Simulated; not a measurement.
# Zn3W: a trial structure relaxed

The task: take a trial cell of Zn3W to zero force and stress.

Program: an electronic-structure code. Level of theory: DFT PBE, scalar-relativistic, plane waves, PAW. These are calculated values, not measurements.

## 1. The system as given

Symmetry: P-3m1, No. 164, trigonal system. Conventional cell: a = 4.192 Å, b = 4.192 Å, c = 4.720 Å, α = 90.00°, β = 90.00°, γ = 120.00°. Zn (site symmetry 3m) has 6 Zn at 2.54 to 2.87 Å and 3 W at 2.89 Å in its first shell of neighbours. Zn (site symmetry -3m) has 2 W at 2.36 Å and 6 Zn at 2.54 Å in its first shell of neighbours. 

As a file:

```cif
data_structure
_symmetry_space_group_name_H-M 'P-3m1'
_symmetry_Int_Tables_number 164
_cell_length_a 4.1915
_cell_length_b 4.1915
_cell_length_c 4.7196
_cell_angle_alpha 90.000
_cell_angle_beta 90.000
_cell_angle_gamma 120.000
_cell_volume 71.81
loop_
_atom_site_label
_atom_site_type_symbol
_atom_site_symmetry_multiplicity
_atom_site_Wyckoff_symbol
_atom_site_fract_x
_atom_site_fract_y
_atom_site_fract_z
_atom_site_occupancy
Zn1 Zn 2 d 0.33333 0.66667 0.66356 1
Zn2 Zn 1 b 0.00000 0.00000 0.50000 1
W1 W 1 a 0.00000 0.00000 0.00000 1
```

The cell is invented: random cell by space group and Wyckoff sites (P-3m1, No. 164). Lengths come from tabulated atomic sizes and are only a guess.

## 2. Probe: one point on a coarse mesh

Contents of input.yaml:

```yaml
crystal:
  lattice:
    - [4.19152505, 0.0, 0.0]
    - [-2.09576253, 3.62996718, 0.0]
    - [0.0, 0.0, 4.71957293]
  atoms:
    - { symbol: Zn, position: [0.33333333, 0.66666667, 0.66355653] }
    - { symbol: Zn, position: [0.66666667, 0.33333333, 0.33644347] }
    - { symbol: Zn, position: [0.0, 0.0, 0.5] }
    - { symbol: W, position: [0.0, 0.0, 0.0] }
basis:
  ecutwfc: 420
kpoints:
  mp_grid: { grid: [6, 6, 4] }
hamiltonian:
  xc: pbe
scf:
  occupations: { method: gaussian, width: 0.1 }
  lower_state_search: "off"
output:
  forces: true
  stress: true
  eigenvalues: true
```

The run is started by

```bash
$ dft run input.yaml --threads 1 --pin off --max-ram 2560MiB --backend cpu --events-out ev --progress --plain --runs-dir out
```

Output, cut to the lines that bear on the results:

```text
[...]
SCF converged after 9 iterations
Free energy (F): -20337.784589 eV
[...]
E sigma→0 (E₀):  -20337.780025 eV
Entropy (-TS):   -0.009129 eV (-2.282 meV/atom)
Fermi energy:    11.030129 eV
[...]
--- Forces (eV/Å), atoms counted from 1 ---
  atom   1  Zn     0.00000000     0.00000000     0.95775171
  atom   2  Zn    -0.00000000    -0.00000000    -0.95775171
  atom   3  Zn     0.00000000     0.00000000     0.00000000
  atom   4  W      0.00000000     0.00000000     0.00000000
[...]
--- Stress (GPa, compression-positive) ---
       -8.416586       0.000000      -0.000000
       -0.000000      -8.416586      -0.000000
       -0.000000      -0.000000      17.892974
  P = ⅓ Tr σ = 0.3533 GPa (3.533 kbar)
--- Band table (eV; the first three rows and the last of 24) ---
[...]
```

Wall time 1.4 s (1 thread of AMD EPYC 9R45 (Zen 5), shared host); peak memory 0.4 GiB.

The probe gives pressure 0.4 GPa, largest force 0.96 eV/Å, gap on this mesh none (metal). A cheap, loose relaxation comes first.

## 3. Coarse relaxation

input.yaml: that of step 2 with these lines changed.

```diff
@@ -23 +23,6 @@
   eigenvalues: true
+relax:
+  adjacent_minimum: "off"
+  f_tol: 0.04
+  max_steps: 70
+  cell: { stress_tol: 0.4 }
```

The run is started by

```bash
$ dft run input.yaml --threads 1 --pin off --max-ram 2560MiB --backend cpu --events-out ev --progress --plain --runs-dir out
```

Output:

```text
Warning: RAYON_NUM_THREADS=1 ignored (pool sized by the plan → 1); use --threads N
Engine: dft, x86_64-unknown-linux-gnu
Pseudopotentials: kind: paw
Pseudopotential: Zn, paw, valence charge 12, recommended cutoff 420 eV (normal), Zn.paw
Pseudopotential: W, paw, valence charge 14, recommended cutoff 420 eV (normal), W.paw
Functional definition: PBE
  parameter kappa = 0.804
  parameter beta = 0.06672455060314922
  exchange = pbe_x(kappa = kappa, mu = beta*pi^2/3)
  correlation = pbe_c(beta = beta)
Crystal: 4 atoms, lattice volume = 71.809 Å³
Basis set: ecut = 420 eV, 1401 PW (Γ), exchange–correlation on 60×60×64 points (8 copies of the dense FFT grid, shifted against one another)
Bands: 30, of which v1, the nominal top of the filled ones, is band 25 counted from 1 (24 counted from 0)
Symmetry: 12 space group operations
Space group: P-3m1 (ITA 164), of the structure as read, at distance tolerance 4.2e-5 Å
k-points: 24 of 144
Non-local potential: Zn, projectors of the file, l = 0: 2, l = 1: 2, l = 2: 3, l = 3: 1
Non-local potential: W, projectors of the file, l = 0: 3, l = 1: 2, l = 2: 2, l = 3: 1
PAW form: soft (Blöchl's): semilocal exchange-correlation on the pseudo side does not see the compensation charge
PAW one-centre angular grid: Zn, 590 points (default); XC on 64 Gauss nodes
PAW one-centre angular grid: W, 590 points (default); XC on 64 Gauss nodes
Initial density: superposition of atomic densities (neutral atoms: chi_scale 0, normalization atom), corrected by the library's trained network
Initial wavefunctions: pseudopotential atomic-orbital guess
Functional: x = pbe(κ = 0.804, μ = 0.2195149727645171), c = pbe(β = 0.06672455060314922)
SCF iter   1: F=—  HF=-20337.821491 eV  |F-HF|=—  |Δ(HF+E_count)|=         —  Δρ=1.04e-2  dr2=1.77e-1  ethr=1.77e-3  ⟨swp⟩=5.7  Hψ=3220  notcnv=0
preconditioner: auto → Kerker (q_TF=auto, 2.569 Å⁻¹)  [metal: Δε(μ)=0.020 eV  Ē_g=8.157 eV  σ=0.100 eV  W_gap=0.11  n_scr=20 (ndim 8)  ℏωp=28.4 eV  f_vac=0.000  D(μ)=1.70/eV (n_scr^D=8)]
SCF iter   2: F=—  HF=-20337.792804 eV  |F-HF|=—  |Δ(HF+E_count)|=   2.87e-2  Δρ=4.59e-3  dr2=2.80e-2  ethr=3.54e-4  ⟨swp⟩=2.0  Hψ=997  notcnv=0  defer=4
SCF iter   3: F=—  HF=-20337.787738 eV  |F-HF|=—  |Δ(HF+E_count)|=   5.07e-3  Δρ=3.30e-3  dr2=1.11e-2  ethr=5.60e-5  ⟨swp⟩=2.0  Hψ=1162  notcnv=0  defer=4
SCF iter   4: F=—  HF=-20337.784984 eV  |F-HF|=—  |Δ(HF+E_count)|=   2.75e-3  Δρ=1.25e-3  dr2=1.65e-3  ethr=2.21e-5  ⟨swp⟩=2.0  Hψ=1193  notcnv=0  defer=4
SCF iter   5: F=—  HF=-20337.784633 eV  |F-HF|=—  |Δ(HF+E_count)|=   3.51e-4  Δρ=4.88e-4  dr2=2.25e-4  ethr=3.30e-6  ⟨swp⟩=2.0  Hψ=1205  notcnv=0  defer=4
SCF iter   6: F=—  HF=-20337.784630 eV  |F-HF|=—  |Δ(HF+E_count)|=   3.19e-6  Δρ=4.53e-4  dr2=1.05e-4  ethr=4.50e-7  ⟨swp⟩=2.0  Hψ=1204  notcnv=0  defer=4
SCF iter   7: F=—  HF=-20337.784581 eV  |F-HF|=—  |Δ(HF+E_count)|=   4.84e-5  Δρ=1.12e-4  dr2=8.29e-6  ethr=2.09e-7  ⟨swp⟩=2.0  Hψ=1149  notcnv=0  defer=4
SCF iter   8: F=—  HF=-20337.784590 eV  |F-HF|=—  |Δ(HF+E_count)|=   8.55e-6  Δρ=4.54e-5  dr2=3.22e-6  ethr=1.66e-8  ⟨swp⟩=2.0  Hψ=1232  notcnv=0  defer=4
SCF iter   9: F=-20337.784589 eV  HF=-20337.784589 eV  |F-HF|=1.08e-8  |Δ(HF+E_count)|=   3.74e-7  Δρ=8.46e-6  dr2=6.03e-8  ethr=2.00e-10  ⟨swp⟩=4.7  Hψ=3273  notcnv=0
SCF 1 converged in 9 iterations: F = -20337.784589 eV  dr2 = 6.03e-8
relax step   1: F+E_penalty+E_count = -20337.78458944 eV  Δ(F+E_penalty+E_count) = +0.000e0 eV  max|allowed force component| = 9.578e-1 eV/Å  Δτ_max = 0.0000 Å  P = +0.353 GPa  Ω = 71.809 Å³  (9 SCF iters, dr2 threshold 1.00e-7 eV, accepted)
Crystal: 4 atoms, lattice volume = 68.455 Å³
Basis set: ecut = 420 eV, 1373 PW (Γ), exchange–correlation on 60×60×64 points (8 copies of the dense FFT grid, shifted against one another)
Initial density: handed on by an earlier stage of this run
Initial wavefunctions: those handed on with the density
iter 1 solved again at ethr=2.99e-4 eV; its pass at ethr=3.10e-3 eV (dr2=1.49e-1 eV) is discarded
SCF iter   1: F=—  HF=-20338.676820 eV  |F-HF|=—  |Δ(HF+E_count)|=         —  Δρ=1.20e-2  dr2=1.50e-1  ethr=2.99e-4  ⟨swp⟩=1.3  Hψ=4683  notcnv=0
preconditioner: auto → Kerker (q_TF=auto, 2.589 Å⁻¹)  [metal: Δε(μ)=0.050 eV  Ē_g=8.078 eV  σ=0.100 eV  W_gap=0.26  n_scr=22 (ndim 8)  ℏωp=29.1 eV  f_vac=0.000  D(μ)=2.78/eV (n_scr^D=22)]
SCF iter   2: F=—  HF=-20338.661774 eV  |F-HF|=—  |Δ(HF+E_count)|=   1.50e-2  Δρ=6.22e-3  dr2=2.61e-2  ethr=2.99e-4  ⟨swp⟩=2.0  Hψ=879  notcnv=0
SCF iter   3: F=—  HF=-20338.661318 eV  |F-HF|=—  |Δ(HF+E_count)|=   4.56e-4  Δρ=3.23e-3  dr2=7.17e-3  ethr=5.23e-5  ⟨swp⟩=2.0  Hψ=1199  notcnv=0
SCF iter   4: F=—  HF=-20338.659916 eV  |F-HF|=—  |Δ(HF+E_count)|=   1.40e-3  Δρ=1.40e-3  dr2=1.12e-3  ethr=1.43e-5  ⟨swp⟩=2.1  Hψ=1272  notcnv=0
SCF iter   5: F=—  HF=-20338.659697 eV  |F-HF|=—  |Δ(HF+E_count)|=   2.18e-4  Δρ=4.69e-4  dr2=1.82e-4  ethr=2.24e-6  ⟨swp⟩=2.1  Hψ=1326  notcnv=0
SCF iter   6: F=—  HF=-20338.659757 eV  |F-HF|=—  |Δ(HF+E_count)|=   5.92e-5  Δρ=1.50e-4  dr2=1.79e-5  ethr=3.63e-7  ⟨swp⟩=2.0  Hψ=1200  notcnv=0
SCF iter   7: F=—  HF=-20338.659754 eV  |F-HF|=—  |Δ(HF+E_count)|=   2.59e-6  Δρ=1.41e-4  dr2=7.93e-6  ethr=3.57e-8  ⟨swp⟩=2.5  Hψ=1436  notcnv=0
SCF iter   8: F=—  HF=-20338.659752 eV  |F-HF|=—  |Δ(HF+E_count)|=   2.45e-6  Δρ=5.74e-5  dr2=1.60e-6  ethr=1.59e-8  ⟨swp⟩=2.0  Hψ=1104  notcnv=0
SCF iter   9: F=-20338.659751 eV  HF=-20338.659751 eV  |F-HF|=9.98e-8  |Δ(HF+E_count)|=   2.23e-7  Δρ=1.33e-5  dr2=1.59e-7  ethr=8.00e-10  ⟨swp⟩=8.2  Hψ=3930  notcnv=0
SCF 2 converged in 9 iterations: F = -20338.659751 eV  dr2 = 1.59e-7
relax step   2: F+E_penalty+E_count = -20338.65975129 eV  Δ(F+E_penalty+E_count) = -8.752e-1 eV  max|allowed force component| = 6.914e-1 eV/Å  Δτ_max = 0.1950 Å  P = +1.845 GPa  Ω = 68.455 Å³  energy of the carried Pulay correction = +1.927e-3 eV  (9 SCF iters, dr2 threshold 4.00e-7 eV, accepted)
Crystal: 4 atoms, lattice volume = 67.120 Å³
Basis set: ecut = 420 eV, 1325 PW (Γ), exchange–correlation on 60×60×64 points (8 copies of the dense FFT grid, shifted against one another)
iter 1 solved again at ethr=6.55e-4 eV; its pass at ethr=3.10e-3 eV (dr2=3.28e-1 eV) is discarded
SCF iter   1: F=—  HF=-20339.021252 eV  |F-HF|=—  |Δ(HF+E_count)|=         —  Δρ=1.46e-2  dr2=3.30e-1  ethr=6.55e-4  ⟨swp⟩=1.6  Hψ=4629  notcnv=0
preconditioner: auto → Kerker (q_TF=auto, 2.598 Å⁻¹)  [metal: Δε(μ)=0.033 eV  Ē_g=8.207 eV  σ=0.100 eV  W_gap=0.18  n_scr=22 (ndim 8)  ℏωp=29.4 eV  f_vac=0.000  D(μ)=3.40/eV (n_scr^D=22)]
SCF iter   2: F=—  HF=-20338.979013 eV  |F-HF|=—  |Δ(HF+E_count)|=   4.22e-2  Δρ=6.65e-3  dr2=5.36e-2  ethr=6.55e-4  ⟨swp⟩=2.2  Hψ=1019  notcnv=0
SCF iter   3: F=—  HF=-20338.973871 eV  |F-HF|=—  |Δ(HF+E_count)|=   5.14e-3  Δρ=3.52e-3  dr2=1.05e-2  ethr=1.07e-4  ⟨swp⟩=2.2  Hψ=1317  notcnv=0
SCF iter   4: F=—  HF=-20338.972134 eV  |F-HF|=—  |Δ(HF+E_count)|=   1.74e-3  Δρ=1.89e-3  dr2=2.81e-3  ethr=2.10e-5  ⟨swp⟩=2.5  Hψ=1450  notcnv=0
SCF iter   5: F=—  HF=-20338.971422 eV  |F-HF|=—  |Δ(HF+E_count)|=   7.13e-4  Δρ=5.40e-4  dr2=4.00e-4  ethr=5.62e-6  ⟨swp⟩=2.0  Hψ=1236  notcnv=0
SCF iter   6: F=—  HF=-20338.971377 eV  |F-HF|=—  |Δ(HF+E_count)|=   4.49e-5  Δρ=3.59e-4  dr2=7.38e-5  ethr=7.99e-7  ⟨swp⟩=2.0  Hψ=1207  notcnv=0
SCF iter   7: F=—  HF=-20338.971350 eV  |F-HF|=—  |Δ(HF+E_count)|=   2.70e-5  Δρ=1.64e-4  dr2=1.75e-5  ethr=1.48e-7  ⟨swp⟩=3.1  Hψ=1712  notcnv=0
SCF iter   8: F=—  HF=-20338.971349 eV  |F-HF|=—  |Δ(HF+E_count)|=   5.54e-7  Δρ=8.99e-5  dr2=6.71e-6  ethr=3.50e-8  ⟨swp⟩=2.0  Hψ=1215  notcnv=0
SCF iter   9: F=—  HF=-20338.971349 eV  |F-HF|=—  |Δ(HF+E_count)|=   6.39e-7  Δρ=2.61e-5  dr2=7.99e-7  ethr=1.34e-8  ⟨swp⟩=2.5  Hψ=1228  notcnv=0
SCF iter  10: F=-20338.971349 eV  HF=-20338.971349 eV  |F-HF|=2.60e-9  |Δ(HF+E_count)|=   7.73e-8  Δρ=6.61e-6  dr2=2.35e-8  ethr=8.00e-10  ⟨swp⟩=8.9  Hψ=3873  notcnv=0
SCF 3 converged in 10 iterations: F = -20338.971349 eV  dr2 = 2.35e-8
relax step   3: F+E_penalty+E_count = -20338.97134877 eV  Δ(F+E_penalty+E_count) = -3.116e-1 eV  max|allowed force component| = 8.921e-2 eV/Å  Δτ_max = 0.1948 Å  P = +5.044 GPa  Ω = 67.120 Å³  energy of the carried Pulay correction = +2.720e-3 eV  (10 SCF iters, dr2 threshold 4.00e-7 eV, accepted)
[... 13 lines left out ...]
relax step   4: F+E_penalty+E_count = -20339.02333881 eV  Δ(F+E_penalty+E_count) = -5.199e-2 eV  max|allowed force component| = 1.607e-1 eV/Å  Δτ_max = 0.0139 Å  P = -2.846 GPa  Ω = 71.958 Å³  energy of the carried Pulay correction = -8.391e-5 eV  (8 SCF iters, dr2 threshold 4.00e-7 eV, accepted)
[... 13 lines left out ...]
relax step   5: F+E_penalty+E_count = -20339.04439698 eV  Δ(F+E_penalty+E_count) = -2.106e-2 eV  max|allowed force component| = 6.864e-2 eV/Å  Δτ_max = 0.0236 Å  P = -0.166 GPa  Ω = 70.253 Å³  energy of the carried Pulay correction = +8.825e-4 eV  (8 SCF iters, dr2 threshold 4.00e-7 eV, accepted)
[... 12 lines left out ...]
relax step   6: F+E_penalty+E_count = -20339.04672593 eV  Δ(F+E_penalty+E_count) = -2.329e-3 eV  max|allowed force component| = 2.272e-2 eV/Å  Δτ_max = 0.0137 Å  P = -0.020 GPa  Ω = 69.849 Å³  energy of the carried Pulay correction = +1.115e-3 eV  (7 SCF iters, dr2 threshold 2.94e-7 eV, accepted)
[... 13 lines left out ...]
relax step   7: F+E_penalty+E_count = -20339.05253063 eV  Δ(F+E_penalty+E_count) = -5.805e-3 eV  max|allowed force component| = 2.269e-2 eV/Å  Δτ_max = 0.0000 Å  P = +0.127 GPa  Ω = 69.849 Å³  stress off target by 5.89e-1 GPa  SCF on the basis re-selected at this cell (its energy is not comparable with the rows above)  (8 SCF iters)
[... 11 lines left out ...]
relax step   8: F+E_penalty+E_count = -20339.05383914 eV  Δ(F+E_penalty+E_count) = -1.309e-3 eV  max|allowed force component| = 2.904e-3 eV/Å  Δτ_max = 0.0050 Å  P = -0.061 GPa  Ω = 69.757 Å³  energy of the carried Pulay correction = +3.180e-5 eV  (6 SCF iters, dr2 threshold 4.00e-7 eV, accepted)
iter 1 solved again at ethr=1.77e-7 eV; its pass at ethr=3.10e-3 eV (dr2=8.84e-5 eV) is discarded
SCF iter   1: F=—  HF=-20339.053746 eV  |F-HF|=—  |Δ(HF+E_count)|=         —  Δρ=1.75e-4  dr2=5.36e-7  ethr=1.77e-7  ⟨swp⟩=2.3  Hψ=4797  notcnv=0
preconditioner: auto → Resta (q_TF=auto, 2.581 Å⁻¹)  ε∞=13.4  [insulator: Δε(μ)=0.105 eV  Ē_g=8.190 eV  σ=0.100 eV  W_gap=0.54  n_scr=22 (ndim 8)  ℏωp=28.8 eV  f_vac=0.000  D(μ)=2.53/eV (n_scr^D=22)  ε∞_Penn≈13.4]
SCF iter   2: F=—  HF=-20339.053837 eV  |F-HF|=—  |Δ(HF+E_count)|=   9.17e-5  Δρ=8.90e-5  dr2=1.58e-7  ethr=1.07e-9  ⟨swp⟩=2.0  Hψ=1290  notcnv=0
SCF iter   3: F=—  HF=-20339.053865 eV  |F-HF|=—  |Δ(HF+E_count)|=   2.72e-5  Δρ=3.75e-5  dr2=4.12e-8  ethr=3.15e-10  ⟨swp⟩=2.0  Hψ=1092  notcnv=0
SCF iter   4: F=-20339.053870 eV  HF=-20339.053870 eV  |F-HF|=3.42e-9  |Δ(HF+E_count)|=   5.75e-6  Δρ=1.84e-6  dr2=2.40e-9  ethr=5.12e-12  ⟨swp⟩=4.3  Hψ=3546  notcnv=0
SCF 9 converged in 4 iterations: F = -20339.053870 eV  dr2 = 2.40e-9
relax step   9: F+E_penalty+E_count = -20339.05387040 eV  Δ(F+E_penalty+E_count) = -3.126e-5 eV  max|allowed force component| = 2.846e-3 eV/Å  Δτ_max = 0.0000 Å  P = -0.062 GPa  Ω = 69.757 Å³  stress off target by 8.23e-2 GPa  SCF on the basis re-selected at this cell (its energy is not comparable with the rows above)  (4 SCF iters)
basis re-selected at this cell: Δ(F+E_penalty+E_count) = -3.126e-5 eV, ΔP = -0.001 GPa vs the last step (what re-selecting the basis moved, of the pressure what is left beyond the Pulay correction that the steps carried, after the strain that the cell walked since its last selection, with what the two solves' SCF thresholds leave and, on support functions, any second-order correction that the steps lacked; it is no measure of the basis error at this ecutwfc). This SCF's stress stands 8.23e-2 GPa from its target on what of the cell is left free (relax.cell.stress_tol is 4.00e-1 GPa) and its largest allowed force component is 2.85e-3 eV/Å (relax.f_tol is 4.00e-2 eV/Å): within both
SCF converged after 4 iterations
Free energy (F): -20339.053870 eV
Harris-Foulkes:  -20339.053870 eV  (|F-HF|=3.42e-9)
Internal energy: -20339.041219 eV  (E = F + TS)
E sigma→0 (E₀):  -20339.047545 eV
Entropy (-TS):   -0.012651 eV (-3.163 meV/atom)
Fermi energy:    11.469385 eV
--- Per-component energies (eV) ---
  E_band       = -51.226125
  E_kinetic    = 840.251433
  E_local      = -5794.929147  (includes V_loc(G=0)·N_el)
  E_nonlocal   = 1828.672684
  E_hartree    = 2379.435941
  E_xc         = -678.781742
  E_vxc        = -394.746547  (∫ρ·V_xc dr)
  E_paw        = -14030.707551  (= ΣΔE_a)
  E_vpaw       = -1289.345607  (= ΣTr[D̂ρ^β])
  E_aug_tail   = -0.001169  (compensation charges beyond the density's cutoff)
  E_ewald      = -4882.981668
  E_smearing   = -0.012651  (= −TS)
  E_closure    = 0.000000  (closes the sum)
  Σ components = -20339.053870   (vs F -20339.053870, Δ=0.00e0)
--- Forces (eV/Å), atoms counted from 1 ---
  atom   1  Zn     0.00000000     0.00000000    -0.00284580
  atom   2  Zn    -0.00000000    -0.00000000     0.00284580
  atom   3  Zn     0.00000000    -0.00000000     0.00000000
  atom   4  W     -0.00000000     0.00000000     0.00000000
  max |Σ_I F_I| component: 9.25e-18 eV/Å
--- Stress (GPa, compression-positive) ---
       -0.051292       0.000000       0.000000
        0.000000      -0.051292       0.000000
        0.000000       0.000000      -0.082260
  P = ⅓ Tr σ = -0.0616 GPa (-0.616 kbar)
--- Band table (eV; the first three rows and the last of 24) ---
  k-point 0: bands = ["-62.5207", "-26.8138", "-26.8138", "-26.6215", "2.4569", "3.8400", "3.8400", "3.9676", "3.9676", "3.9823", "4.3090", "4.4406", "4.4406", "4.5464", "4.5464", "4.6725", "4.6725", "4.7004", "4.9521", "4.9521", "7.1570", "8.3040", "10.4541", "10.4541", "11.9793", "11.9793", "13.3169", "16.0111", "16.0111", "18.3575"]
  k-point 1: bands = ["-62.5207", "-26.8139", "-26.8139", "-26.6222", "2.8297", "3.8752", "3.8752", "4.0165", "4.0165", "4.0403", "4.2939", "4.3732", "4.3732", "4.4087", "4.4087", "4.6604", "4.7614", "4.7614", "4.9948", "4.9948", "5.7505", "9.3258", "10.4359", "10.4359", "11.8426", "11.8426", "13.9146", "16.6104", "16.6104", "18.1201"]
  k-point 2: bands = ["-62.5207", "-26.8139", "-26.8139", "-26.6229", "3.7499", "3.9114", "3.9204", "3.9204", "4.0888", "4.0888", "4.1179", "4.2812", "4.2812", "4.3150", "4.3150", "4.4419", "4.7978", "4.7978", "4.8505", "5.0373", "5.0373", "9.7484", "10.4132", "10.4132", "11.7320", "11.7320", "14.9099", "17.4224", "17.4224", "17.4303"]
  k-point 23: bands = ["-62.5198", "-26.8383", "-26.8383", "-26.6179", "4.0612", "4.0612", "4.1935", "4.1935", "4.1992", "4.2695", "4.2801", "4.4126", "4.4840", "4.4840", "4.5587", "4.5587", "4.7010", "4.7084", "4.7084", "7.3948", "7.3948", "8.3597", "8.8057", "9.1708", "9.1708", "12.0549", "12.8572", "12.8572", "13.5380", "13.5380"]
--- Relaxed structure (7 steps of the walk, 7 accepted, 2 SCFs on fresh bases) ---
  F+E_penalty+E_count = -20339.05387040 eV   max|allowed force component| = 2.846e-3 eV/Å   (the final SCF, on the basis selected at the relaxed cell)
  cell:  # Å, volume = 69.7571 Å³
    - [3.852386515522923, 2.6531829233354845e-9, 1.856059282678746e-17]
    - [-1.9261932600591851, 3.336264586312875, 7.380211309954509e-27]
    - [2.0898854311179773e-17, 1.206595919110098e-17, 5.427477599749622]
  atoms:
    - { symbol: Zn, position: [0.3333333333333333, 0.6666666666666666, 0.7501317939570249] }
    - { symbol: Zn, position: [0.6666666666666667, 0.3333333333333333, 0.24986820604297513] }
    - { symbol: Zn, position: [0.0, 0.0, 0.5] }
    - { symbol: W, position: [7.650380758525493e-35, 9.174336017230951e-35, -3.675594172832937e-19] }
```

Wall time 13 s (1 thread of AMD EPYC 9R45 (Zen 5), shared host); peak memory 0.42 GiB.

Relaxation path:

```csv
step,energy from step 1 (eV/cell),largest force component (eV/Å),pressure (GPa),volume (Å³)
1,0.0000,0.9578,0.35,71.81
2,-0.8752,0.6914,1.84,68.45
3,-1.1868,0.0892,5.04,67.12
4,-1.2388,0.1607,-2.85,71.96
5,-1.2598,0.0686,-0.17,70.25
6,-1.2621,0.0227,-0.02,69.85
7,-1.2679,0.0227,0.13,69.85
8,-1.2693,0.0029,-0.06,69.76
9,-1.2693,0.0028,-0.06,69.76
```

Step 1 is the start. Steps 7, 9 each repeat the geometry before them on a plane-wave basis chosen anew, so the energy can jump there without any move.

|  | before | after | change |
| --- | --- | --- | --- |
| a (Å) | 4.192 | 3.852 | -8.1 % |
| b (Å) | 4.192 | 3.852 | -8.1 % |
| c (Å) | 4.720 | 5.427 | +15.0 % |
| volume (Å³/atom) | 17.95 | 17.44 | -2.9 % |
| shortest distance (Å) | 2.360 | 2.605 | +10.4 % |
| space group (0.01 Å) | P-3m1 | P-3m1 | same |

The run keeps the 12 symmetry operations of the start, so it could not have lowered the symmetry.

[end of part 1 of 2]
